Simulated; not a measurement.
# KYSe2: the cost of one run

Computed with an electronic-structure code (DFT PBEsol, scalar-relativistic, plane waves, PAW, unless a step's input says otherwise).

### Step 1. The structure to begin with

It takes space group R-3m (No. 166, trigonal). The conventional cell has a = 3.935 Å, b = 3.935 Å, c = 19.769 Å, α = 90.00°, β = 90.00°, γ = 120.00°. Na (site symmetry -3m) is surrounded by 6 S at 2.90 Å. Around Y (site symmetry -3m) lie 6 S at 2.72 Å. Around S (site symmetry 3m) lie 3 Y at 2.72 Å and 3 Na at 2.90 Å.

Coordinates:

```
CELL_PARAMETERS angstrom
1.96755 1.13597 6.58972
-1.96755 1.13597 6.58972
0.00000 -2.27193 6.58972
ATOMIC_POSITIONS crystal
Na 0.00000 0.00000 0.00000
Y 0.50000 0.50000 0.50000
S 0.24256 0.24256 0.24256
S 0.75744 0.75744 0.75744
```

This cell was relaxed beforehand with the same method: volume 22.09 Å³/atom, gap on the mesh 2.17 eV.

### Step 2. Swap Na → K, S → Se

KYSe2 starts from the relaxed positions of NaYS2, with all lengths scaled by 1.080, a guess from tabulated radii.

### Step 3. A first look at the start (KYSe2)

Contents of input.yaml:

```yaml
crystal:
  lattice:
    - [2.1243669818, 1.2265038488, 7.1149272]
    - [-2.1243669818, 1.2265038488, 7.1149272]
    - [0.0, -2.4530076976, 7.1149272]
  atoms:
    - { symbol: K, position: [0.0, 0.0, 0.0] }
    - { symbol: "Y", position: [0.5, 0.5, 0.5] }
    - { symbol: Se, position: [0.2425641495, 0.2425641495, 0.2425641495] }
    - { symbol: Se, position: [0.7574358505, 0.7574358505, 0.7574358505] }
basis:
  ecutwfc: 420
kpoints:
  mp_grid: { grid: [6, 6, 6] }
hamiltonian:
  xc: pbesol
scf:
  occupations: { method: gaussian, width: 0.1 }
output:
  forces: true
  stress: true
  eigenvalues: true
```

**Question.** How long does this run take on 1 thread of an x86-64 CPU, shared host, and how much memory does it need?

About 3.8 s, with a peak of 0.45 GiB.
